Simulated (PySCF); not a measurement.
# C5H10BN: a tour of settings

Which settings matter for C5H10BN (`CC#CB(N)CC`)?

Computed with PySCF 2.14.0, with density-fitted response routines of our own, on a single molecule, in the gas phase or a continuum. Atoms are numbered from 0 throughout.

## 1. The starting structure

17 atoms, charge 0, multiplicity 1; geometry from: GFN2-xTB.

Bonds of the start (Å): C0–C1 1.45, C1–C2 1.21, C2–B3 1.52, B3–N4 1.39, B3–C5 1.60, C5–C6 1.53, C0–H7 1.09, C0–H8 1.09, C0–H9 1.09, N4–H10 1.01, N4–H11 1.01, C5–H12 1.09, C5–H13 1.09, C6–H14 1.09, C6–H15 1.09, C6–H16 1.09.

## 2. NMR shieldings: PBE0/pcSseg-1

Job settings and geometry (Å):

```
{"job": {"kind": "nmr", "xc": "PBE0", "basis": "pcSseg-1"}, "charge": 0, "multiplicity": 1}
C      3.247613     0.864504     0.205535
C      1.948843     0.225089     0.179985
C      0.868396    -0.309649     0.160840
B     -0.506011    -0.953028     0.155725
N     -0.678090    -2.189094    -0.450573
C     -1.742658    -0.203626     0.834982
C     -2.002817     1.170984     0.210622
H      3.133203     1.948866     0.183954
H      3.840368     0.552983    -0.655344
H      3.777850     0.585686     1.116876
H     -1.563103    -2.665838    -0.489804
H      0.066320    -2.700443    -0.894720
H     -2.657346    -0.798388     0.764206
H     -1.545126    -0.058444     1.900814
H     -2.236429     1.069858    -0.847688
H     -1.120322     1.800189     0.302612
H     -2.837688     1.672380     0.698627
```

With the program's defaults for keys left out, this is: GIAO PBE0/pcSseg-1 NMR shielding, non-relativistic, gas phase.

Launch:

```
> OMP_NUM_THREADS=1 python probes_run.py task.json out
```

This one command runs all jobs of the session in turn.

Log:

```text
coarse grid: 13784 points
cycle   1  E = -275.6694809994  dE =  7.018e-01  |g| = 5.536e-01  |ddm| = 3.776e+00
cycle   2  E = -275.6301607308  dE =  3.932e-02  |g| = 6.850e-01  |ddm| = 1.200e+00
cycle   3  E = -275.7404765150  dE = -1.103e-01  |g| = 2.096e-01  |ddm| = 6.889e-01
cycle   4  E = -275.7515414045  dE = -1.106e-02  |g| = 3.633e-02  |ddm| = 1.784e-01
cycle   5  E = -275.7518106651  dE = -2.693e-04  |g| = 1.341e-02  |ddm| = 3.135e-02
cycle   6  E = -275.7518522910  dE = -4.163e-05  |g| = 3.473e-03  |ddm| = 1.455e-02
cycle   7  E = -275.7518548423  dE = -2.551e-06  |g| = 9.287e-04  |ddm| = 3.149e-03
final grid: 131960 points
cycle   8  E = -275.7897485691  dE = -3.495e-05  |g| = 8.774e-03  |ddm| = 3.549e-02
cycle   9  E = -275.7897439014  dE =  4.668e-06  |g| = 9.981e-03  |ddm| = 1.439e-02
cycle  10  E = -275.7897673912  dE = -2.349e-05  |g| = 8.735e-04  |ddm| = 7.249e-03
cycle  11  E = -275.7897675633  dE = -1.722e-07  |g| = 3.268e-04  |ddm| = 9.530e-04
cycle  12  E = -275.7897675828  dE = -1.948e-08  |g| = 1.566e-04  |ddm| = 3.153e-04
cycle  13  E = -275.7897675887  dE = -5.928e-09  |g| = 3.871e-05  |ddm| = 1.495e-04
cycle  14  E = -275.7897675891  dE = -3.502e-10  |g| = 1.102e-05  |ddm| = 3.513e-05
converged SCF energy = -275.7897675891

GIAO shielding tensors (ppm)
atom      isotropic    diamagn.    paramagn.     s11        s22        s33       span
  0 C      180.678     252.165     -71.487    173.067    173.470    195.498     22.432
  1 C       74.613     277.156    -202.543     -9.058     -0.064    232.961    242.019
  2 C       95.794     256.162    -160.368      1.016      9.964    276.401    275.385
  3 B       67.259     194.838    -127.579     26.545     58.947    116.285     89.740
  4 N      155.808     317.240    -161.432     63.098    198.979    205.346    142.248
  5 C      167.546     250.699     -83.153    158.511    166.765    177.362     18.851
  6 C      174.190     247.966     -73.776    166.604    170.961    185.007     18.404
  7 H       29.552      30.020      -0.468     24.411     28.251     35.995     11.585
  8 H       29.630      28.099       1.531     24.554     27.951     36.385     11.830
  9 H       29.608      27.492       2.116     24.791     27.797     36.237     11.445
 10 H       27.870      30.969      -3.099     22.895     25.929     34.786     11.891
 11 H       27.760      31.455      -3.696     22.562     25.385     35.332     12.770
 12 H       31.084      31.415      -0.331     26.870     30.265     36.117      9.247
 13 H       30.760      31.473      -0.713     27.812     28.359     36.107      8.295
 14 H       30.991      31.042      -0.051     26.986     29.064     36.922      9.936
 15 H       30.321      32.256      -1.935     25.536     29.938     35.490      9.954
 16 H       30.518      28.859       1.658     25.910     27.849     37.794     11.884
```

Wall time 17 s (1 thread of Arm Neoverse V2, shared host); peak memory 0.75 GiB.

Shifts follow as δ = σ(reference) − σ, with reference shieldings (ppm) from runs at the same level and on the same kind of geometry: 1H TMS 31.72, 13C TMS 186.9, 15N NH3 267.7, 11B BF3·OEt2 100.1. The references are single molecules in the gas phase, so shifts against H2O, NH3, PH3, H3PO4 or CFCl3 are not on the usual liquid scales and can be off by tens of ppm. Atoms listed in one row are averaged.

```
        atoms                              environment  σ (ppm)  δ (ppm)  δ scaled to CDCl3
           C1                            alkyne carbon     74.6    112.3              107.7
           C2                            alkyne carbon     95.8     91.1               87.0
           C5                      sp3 CH2 bonded to B    167.5     19.4               17.0
           C6                            methyl carbon    174.2     12.7               10.5
           C0                propargylic methyl carbon    180.7      6.2                4.2
     H10, H11       hydrogen on a nitrogen bonded to B    27.81     3.90                  –
   H7, H8, H9  hydrogen on a propargylic methyl carbon    29.60     2.12               2.10
H14, H15, H16              hydrogen on a methyl carbon    30.61     1.11               1.15
     H12, H13       hydrogen on an sp3 CH2 bonded to B    30.92     0.80               0.85
           B3                   boron bonded to 2 C, N     67.3     32.8                  –
           N4                nitrogen bonded to B, 2 H    155.8    111.9                  –
```

The scaled column applies a straight-line fit of computed shieldings to shifts measured in CDCl3 (root-mean-square error 0.16 ppm for H, 1.9 ppm for C).

The run also stored atomic charges by several schemes (e):

```
atoms  Mulliken    IAO  Hirshfeld  ESP fit
   C0     -0.17  -0.44      -0.10    -0.58
   C1     -0.28  -0.02      -0.04     0.30
   C2     -0.19  -0.19      -0.15    -0.58
   B3      0.45   0.23       0.16     0.55
   N4     -0.43  -0.52      -0.23    -0.97
   C5     -0.47  -0.39      -0.14    -0.03
   C6     -0.30  -0.40      -0.12    -0.13
```

Mayer bond orders: C0–C1 1.19, C1–C2 2.58, C2–B3 1.01, B3–N4 1.39, B3–C5 0.94, C5–C6 1.06.

## 3. Excited states and response: PBE0/def2-SVPD

The job, as its differences from that of step 2:

```diff
@@ -1,2 +1,2 @@
-{"job": {"kind": "nmr", "xc": "PBE0", "basis": "pcSseg-1"}, "charge": 0, "multiplicity": 1}
+{"job": {"kind": "uv", "xc": "PBE0", "basis": "def2-SVPD", "nstates": 6, "ntriplets": 2}, "charge": 0, "multiplicity": 1}
 C      3.247613     0.864504     0.205535
```

Method: TDDFT PBE0/def2-SVPD, vertical, gas phase, core orbitals frozen in the response.

Log:

```text
coarse grid: 13784 points
cycle   1  E = -275.5233723902  dE =  6.402e-01  |g| = 5.350e-01  |ddm| = 1.086e+01
cycle   2  E = -275.4773579118  dE =  4.601e-02  |g| = 6.843e-01  |ddm| = 2.130e+00
cycle   3  E = -275.5917126676  dE = -1.144e-01  |g| = 2.050e-01  |ddm| = 1.720e+00
cycle   4  E = -275.6025296966  dE = -1.082e-02  |g| = 3.644e-02  |ddm| = 4.094e-01
cycle   5  E = -275.6028109251  dE = -2.812e-04  |g| = 1.319e-02  |ddm| = 7.669e-02
cycle   6  E = -275.6028522113  dE = -4.129e-05  |g| = 3.413e-03  |ddm| = 3.189e-02
cycle   7  E = -275.6028548949  dE = -2.684e-06  |g| = 8.519e-04  |ddm| = 1.011e-02
final grid: 131960 points
cycle   8  E = -275.6400735830  dE = -3.660e-05  |g| = 8.399e-03  |ddm| = 2.006e-01
cycle   9  E = -275.6400690229  dE =  4.560e-06  |g| = 9.568e-03  |ddm| = 3.388e-02
cycle  10  E = -275.6400914815  dE = -2.246e-05  |g| = 8.293e-04  |ddm| = 1.548e-02
cycle  11  E = -275.6400916424  dE = -1.609e-07  |g| = 2.860e-04  |ddm| = 2.039e-03
cycle  12  E = -275.6400916569  dE = -1.454e-08  |g| = 1.488e-04  |ddm| = 6.747e-04
cycle  13  E = -275.6400916624  dE = -5.493e-09  |g| = 3.842e-05  |ddm| = 3.461e-04
cycle  14  E = -275.6400916628  dE = -3.536e-10  |g| = 1.100e-05  |ddm| = 7.402e-05
converged SCF energy = -275.6400916628

Static polarisability (au): isotropic 84.383, principal 63.010 78.946 111.192

Singlet excitations
state   eV       nm        f      main configurations
  1   5.2844    234.6   0.00052   H->L 0.97
  2   6.0143    206.1   0.10156   H-1->L 0.73, H->L+3 0.10
  3   6.5556    189.1   0.00049   H-1->L+1 0.79, H-1->L+3 0.10
  4   6.6252    187.1   0.03174   H->L+1 0.82, H->L+2 0.09
  5   6.8909    179.9   0.00154   H-1->L+3 0.28, H-1->L+2 0.23, H-1->L+1 0.12
  6   6.9857    177.5   0.00625   H-2->L 0.46, H-3->L 0.32, H-1->L+2 0.08

Triplet excitations (Tamm-Dancoff, eV): 4.6093 4.9054
```

It took 27 s on 1 thread of Arm Neoverse V2, shared host; peak memory 0.88 GiB.

The orbitals next to the gap, with their largest atomic shares:

```
orbital     eV                        atoms
 HOMO−3  -8.62    N4 26 %, C5 18 %, B3 15 %
 HOMO−2  -8.59    N4 23 %, B3 17 %, C5 16 %
 HOMO−1  -7.32    C2 32 %, C1 31 %, N4 18 %
   HOMO  -7.23     C1 36 %, C2 34 %, C0 7 %
   LUMO  -0.15    B3 25 %, C1 19 %, C2 18 %
 LUMO+1   0.39  B3 41 %, H10 10 %, H11 10 %
 LUMO+2   0.97    C0 30 %, H7 12 %, C1 12 %
```

With each of the 6 states as a Gaussian band of 0.4 eV half-width at 1/e, the curve within the window shown has maxima at 205 nm (ε 4,300) L/(mol cm). Beyond the last state computed it falls off for lack of states. The curve at chosen wavelengths:

```
 nm  ε (L/mol/cm)
170           253
174           558
178           977
181          1307
185          1688
189          2041
193          2533
196          3049
200          3781
204          4224
208          4107
211          3658
215          2780
219          1863
223          1118
226           716
230           370
234           182
238            89
241            53
245            29
249            16
253            10
256             7
260             4
264             2
```

Ground-state properties from the same run:

```
           property  computed
  dipole moment (D)      1.27
polarisability (Å³)     12.50
 HOMO–LUMO gap (eV)      7.08
      −ε(HOMO) (eV)      7.23
```

## 4. Shielding tensors: B3LYP/pcSseg-1

The job, as its differences from that of step 3:

```diff
@@ -1,2 +1,2 @@
-{"job": {"kind": "uv", "xc": "PBE0", "basis": "def2-SVPD", "nstates": 6, "ntriplets": 2}, "charge": 0, "multiplicity": 1}
+{"job": {"kind": "nmr", "xc": "B3LYP", "basis": "pcSseg-1", "pop": true}, "charge": 0, "multiplicity": 1}
 C      3.247613     0.864504     0.205535
```

With the program's defaults for keys left out, this is: GIAO B3LYP/pcSseg-1 NMR shielding, non-relativistic, gas phase.

Log:

```text
coarse grid: 13784 points
cycle   1  E = -275.9962543373  dE =  6.651e-01  |g| = 6.270e-01  |ddm| = 3.823e+00
cycle   2  E = -275.9248626023  dE =  7.139e-02  |g| = 8.208e-01  |ddm| = 1.383e+00
cycle   3  E = -276.0845808564  dE = -1.597e-01  |g| = 2.393e-01  |ddm| = 8.312e-01
cycle   4  E = -276.0991753180  dE = -1.459e-02  |g| = 4.317e-02  |ddm| = 2.075e-01
cycle   5  E = -276.0995379923  dE = -3.627e-04  |g| = 1.790e-02  |ddm| = 3.780e-02
cycle   6  E = -276.0996114543  dE = -7.346e-05  |g| = 4.680e-03  |ddm| = 1.855e-02
cycle   7  E = -276.0996160529  dE = -4.599e-06  |g| = 1.282e-03  |ddm| = 4.159e-03
final grid: 131960 points
cycle   8  E = -276.1518478625  dE = -3.634e-05  |g| = 7.722e-03  |ddm| = 3.307e-02
cycle   9  E = -276.1518397142  dE =  8.148e-06  |g| = 9.708e-03  |ddm| = 1.262e-02
cycle  10  E = -276.1518618747  dE = -2.216e-05  |g| = 1.270e-03  |ddm| = 7.062e-03
cycle  11  E = -276.1518622320  dE = -3.573e-07  |g| = 4.142e-04  |ddm| = 1.149e-03
cycle  12  E = -276.1518622697  dE = -3.771e-08  |g| = 1.530e-04  |ddm| = 4.159e-04
cycle  13  E = -276.1518622753  dE = -5.660e-09  |g| = 3.593e-05  |ddm| = 1.500e-04
cycle  14  E = -276.1518622756  dE = -2.693e-10  |g| = 1.129e-05  |ddm| = 3.259e-05
converged SCF energy = -276.1518622756

GIAO shielding tensors (ppm)
atom      isotropic    diamagn.    paramagn.     s11        s22        s33       span
  0 C      175.884     252.193     -76.309    168.268    168.660    190.725     22.457
  1 C       71.174     276.536    -205.362    -14.266     -4.730    232.517    246.783
  2 C       91.994     256.649    -164.655     -3.750      5.340    274.393    278.143
  3 B       63.806     195.379    -131.573     23.074     55.629    112.715     89.641
  4 N      153.182     316.832    -163.650     62.787    192.695    204.063    141.275
  5 C      161.399     249.771     -88.371    152.803    160.003    171.393     18.590
  6 C      168.397     246.828     -78.431    160.540    164.776    179.874     19.334
  7 H       29.648      30.347      -0.698     24.620     28.470     35.856     11.236
  8 H       29.727      28.072       1.655     24.758     28.182     36.241     11.483
  9 H       29.708      27.378       2.330     25.003     28.024     36.098     11.094
 10 H       28.078      31.203      -3.124     23.164     26.204     34.868     11.704
 11 H       27.967      31.657      -3.691     22.858     25.676     35.366     12.507
 12 H       31.211      31.388      -0.177     27.200     30.521     35.912      8.712
 13 H       30.872      31.616      -0.744     28.106     28.638     35.872      7.766
 14 H       31.079      31.234      -0.156     27.280     29.236     36.720      9.439
 15 H       30.417      32.607      -2.190     25.840     30.137     35.274      9.434
 16 H       30.598      28.733       1.865     26.184     28.066     37.545     11.362
```

It took 16 s on 1 thread of Arm Neoverse V2, shared host; peak memory 0.78 GiB.

This run: δ C1 110.7, C2 89.9, C5 20.5, C6 13.5, H10 3.81, H7 2.13 ppm (means over like atoms).

(Continued in part 2 of 2.)
